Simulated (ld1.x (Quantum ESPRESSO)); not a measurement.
# A TM semilocal potential for neodymium, from input to tests

Task: generate the file, and judge it by its errors in other configurations, its logarithmic derivatives, its ghosts and its cutoff.

The numbers are computed with ld1.x (Quantum ESPRESSO) 7.5 (PBE, scalar-relativistic, spin-unpolarised reference atom).

### 1 Settings

Typed settings, in words:

```
element                        : neodymium (Nd, Z = 60)
type                           : norm-conserving Troullier–Martins (semilocal form)
frozen core                    : [Kr] 4d10 4f3
valence charge                 : 11
reference configuration        : 5s2 5p6 5d1 6s1 6p0 (charge +1)
partial waves                  : 5s (bound): rc 1.55 bohr; 5d (bound): rc 2.60 bohr; 5p (bound): rc 2.35 bohr
occupied shells without a wave : 6s
local potential                : the p channel
core correction                : a·sin(br)/r model core, default radius (core density twice the valence density)
```

The outer shells as boxes (Hund's rule for the drawing; the calculation is spin-unpolarised):

```
[Kr] core
4d [↑↓][↑↓][↑↓][↑↓][↑↓]
4f [↑ ][↑ ][↑ ][  ][  ][  ][  ]
5s [↑↓]
5p [↑↓][↑↓][↑↓]
5d [↑ ][  ][  ][  ][  ]
6s [↑ ]
6p [  ][  ][  ]
```

An earlier all-electron run gives the scale for the radii.

All-electron outer shells of the reference configuration (PBE, scalar-relativistic, ld1.x):

| shell | level (eV) | outermost node (bohr) | outermost maximum (bohr) |
| --- | --- | --- | --- |
| 4d | -129.20 | 0.29 | 0.62 |
| 5s | -49.76 | 0.72 | 1.31 |
| 5p | -30.73 | 0.77 | 1.48 |
| 4f | -12.96 | – | 0.65 |
| 6s | -8.76 | 1.73 | 3.42 |
| 5d | -8.57 | 0.87 | 2.05 |
| 6p | -5.56 | 2.04 | 4.29 |

### 2 Generating the potential

Input file Nd.in:

```
 &input
   title='Nd', zed=60., rel=1, dft='PBE', iswitch=3,
   config='[Xe] 4f3 5d1 6s1 6p0',
   nld=3, rlderiv=2.85, eminld=-6.0, emaxld=5.0, deld=0.02
 /
 &inputp
   pseudotype=1, tm=.true., lloc=1,
   nlcc=.true.,
   file_pseudopw='Nd.pp', file_wfcaegen='ae.wfc', file_wfcncgen='nc.wfc'
 /
3
5S  1  0   2.00   0.00  1.55  1.55  0.0
5D  3  2   1.00   0.00  2.60  2.60  0.0
5P  2  1   6.00   0.00  2.35  2.35  0.0
 &test
   configts(1)='5s2 5p6 5d1 6s1 6p0'
 /
```

Started as:

```
$ ld1.x < Nd.in > Nd.out
```

The output, Nd.out (without the banner and most projector matrices):

```text
     Program LD1 v.7.5
     --------------------------- All-electron run ----------------------------

     Nd
     scalar relativistic calculation

     atomic number is 60.00
     dft =PBE   lsd =0 sic =0 latt =0  beta=0.20 tr2=1.0E-14
     Exchange-correlation= PBE
                           (   1   4   3   4   0   0   0)
     mesh =1257 r(mesh) = 100.04854 a.u. xmin = -7.00 dx = 0.01250
     1 Ry =  13.60569312 eV, c = 137.03599908

     n l     nl                  e(Ry)          e(Ha)          e(eV)
     1 0     1S 1( 2.00)     -3191.0067     -1595.5034    -43415.8580
     2 0     2S 1( 2.00)      -516.9040      -258.4520     -7032.8372
     2 1     2P 1( 6.00)      -462.1491      -231.0745     -6287.8583
     3 0     3S 1( 2.00)      -112.9347       -56.4673     -1536.5544
     3 1     3P 1( 6.00)       -95.6698       -47.8349     -1301.6538
     4 0     4S 1( 2.00)       -23.2172       -11.6086      -315.8860
     4 1     4P 1( 6.00)       -17.5518        -8.7759      -238.8044
     3 2     3D 1(10.00)       -71.7247       -35.8623      -975.8637
     5 0     5S 1( 2.00)        -3.6576        -1.8288       -49.7646
     5 1     5P 1( 6.00)        -2.2583        -1.1291       -30.7253
     4 2     4D 1(10.00)        -9.4960        -4.7480      -129.1996
     4 3     4F 1( 3.00)        -0.9529        -0.4764       -12.9643
     5 2     5D 1( 1.00)        -0.6300        -0.3150        -8.5719
     6 0     6S 1( 1.00)        -0.6438        -0.3219        -8.7598
     6 1     6P 1( 0.00)        -0.4085        -0.2042        -5.5577

     final scf error:  5.2E-15 reached in  28 iterations

     Etot =  -19247.380659 Ry,   -9623.690329 Ha, -261873.954664 eV

     Ekin =   20486.756591 Ry,   10243.378296 Ha,  278736.523264 eV
     Encl =  -46696.483074 Ry,  -23348.241537 Ha, -635338.018630 eV
     Eh   =    7405.663824 Ry,    3702.831912 Ha,  100759.189359 eV
     Exc  =    -443.317999 Ry,    -221.659000 Ha,   -6031.648657 eV

     normalization and overlap integrals

     s(1S/1S) =  1.000000  <r> =   0.0236  <r2> =    0.0008  r(max) =   0.0151
     s(2S/2S) =  1.000000  <r> =   0.1010  <r2> =    0.0120  r(max) =   0.0857
     s(2P/2P) =  1.000000  <r> =   0.0888  <r2> =    0.0096  r(max) =   0.0693
     s(3S/3S) =  1.000000  <r> =   0.2663  <r2> =    0.0810  r(max) =   0.2449
     s(3P/3P) =  1.000000  <r> =   0.2645  <r2> =    0.0811  r(max) =   0.2389
     s(4S/4S) =  1.000000  <r> =   0.6063  <r2> =    0.4146  r(max) =   0.5659
     s(4P/4P) =  1.000000  <r> =   0.6415  <r2> =    0.4678  r(max) =   0.5875
     s(3D/3D) =  1.000000  <r> =   0.2418  <r2> =    0.0688  r(max) =   0.1956
     s(5S/5S) =  1.000000  <r> =   1.4478  <r2> =    2.3548  r(max) =   1.3076
     s(5P/5P) =  1.000000  <r> =   1.6801  <r2> =    3.1984  r(max) =   1.4816
     s(4D/4D) =  1.000000  <r> =   0.7031  <r2> =    0.5732  r(max) =   0.6176
     s(4F/4F) =  1.000000  <r> =   0.9962  <r2> =    1.3038  r(max) =   0.6493
     s(5D/5D) =  1.000000  <r> =   2.6445  <r2> =    8.2680  r(max) =   2.0506
     s(6S/6S) =  1.000000  <r> =   3.8660  <r2> =   16.7707  r(max) =   3.4235
     s(6P/6P) =  1.000000  <r> =   4.8767  <r2> =   26.7109  r(max) =   4.2873

     ------------------------ End of All-electron run ------------------------

     --------------------- Generating NC pseudopotential ---------------------

      Generating local pot.: lloc=1, matching radius rcloc =   2.3500

      Computing core charge for nlcc:

       r > 1.08 : true rho core
       r < 1.08 : rho core = a sin(br)/r    a=  16.86  b=   2.47

      Integrated core pseudo-charge :  10.96

      Wfc   5S  rcut= 1.538  Using Troullier-Martins method

      Wfc   5D  rcut= 2.600  Using Troullier-Martins method

     ------------------- End of pseudopotential generation -------------------

     [... the all-electron block is printed once more ...]


     Computing logarithmic derivative in   2.85601

       Warning: n=3, l=1 expected 1 nodes, found 0
       Setting wfc to zero for this iteration
       (This warning will only be printed once per wavefunction)

     Computing logarithmic derivative in   2.85601
     Computing the partial wave expansion
     R is outside the sphere for l=    0 j= 0.00
       no projector for channel:   1
     R is outside the sphere for l=    2 j= 0.00

     ---------------------- Testing the pseudopotential ----------------------

     Nd
     scalar relativistic calculation

     atomic number is 60.00   valence charge is 11.00
     dft =PBE   lsd =0 sic =0 latt =0  beta=0.20 tr2=1.0E-14
     mesh =1257 r(mesh) = 100.04854 xmin = -7.00 dx = 0.01250

     n l     nl             e AE (Ry)        e PS (Ry)    De AE-PS (Ry)
     1 0     5S   1( 2.00)       -3.65763       -3.65765        0.00003
     2 1     5P   1( 6.00)       -2.25827       -2.25827        0.00000
     3 2     5D   1( 1.00)       -0.63002       -0.63002        0.00000
     2 0     6S   1( 1.00)       -0.64383       -0.64902        0.00519  !
     3 1     6P   1( 0.00)       -0.40848       -0.12254       -0.28594  !

     eps = 3.8E-15  iter = 28

     Etot =  -19247.380659 Ry,   -9623.690329 Ha, -261873.954664 eV
     Etotps =   -85.912621 Ry,     -42.956310 Ha,   -1168.900750 eV

     Ekin =      17.471536 Ry,       8.735768 Ha,     237.712352 eV
     Encl =    -121.944785 Ry,     -60.972392 Ha,   -1659.143319 eV
     Ehrt =      47.874581 Ry,      23.937290 Ha,     651.366856 eV
     Ecxc =     -28.737782 Ry,     -14.368891 Ha,    -390.997448 eV
     (Ecc =     -17.608019 Ry,      -8.804010 Ha,    -239.569306 eV)
     Epseu=      -0.576170 Ry,      -0.288085 Ha,      -7.839192 eV

     ---------------------- End of pseudopotential test ----------------------
```

It took 2 s on 1 thread, shared host. This counts the later configuration tests of the new file too.

Partial waves on a coarse radial grid (AE all-electron, PS pseudo):

```csv
r (bohr),5s AE,5s PS,5d AE,5d PS
0.130,0.1119,0.0385,0.1816,0.0010
0.260,0.2011,0.0842,0.0479,0.0077
0.390,-0.3902,0.1450,-0.1969,0.0250
0.520,-0.5129,0.2304,-0.2919,0.0562
0.650,-0.2146,0.3488,-0.2398,0.1026
0.780,0.2065,0.5016,-0.1086,0.1632
0.910,0.5706,0.6749,0.0475,0.2347
1.040,0.8173,0.8363,0.1982,0.3125
1.170,0.9488,0.9474,0.3296,0.3911
1.300,0.9884,0.9873,0.4370,0.4649
1.430,0.9637,0.9637,0.5202,0.5295
1.560,0.8986,0.8986,0.5810,0.5819
1.690,0.8115,0.8115,0.6224,0.6207
1.820,0.7158,0.7158,0.6477,0.6459
1.950,0.6200,0.6200,0.6600,0.6589
2.080,0.5296,0.5296,0.6618,0.6614
2.210,0.4474,0.4474,0.6558,0.6556
2.340,0.3747,0.3747,0.6436,0.6436
2.470,0.3114,0.3114,0.6270,0.6270
2.600,0.2573,0.2573,0.6072,0.6072
2.730,0.2116,0.2116,0.5850,0.5850
2.860,0.1733,0.1733,0.5615,0.5615
2.990,0.1414,0.1414,0.5370,0.5370
3.120,0.1150,0.1150,0.5120,0.5120
3.250,0.0933,0.0933,0.4870,0.4870
3.380,0.0755,0.0755,0.4622,0.4622
```

(Continued in part 2 of 2.)
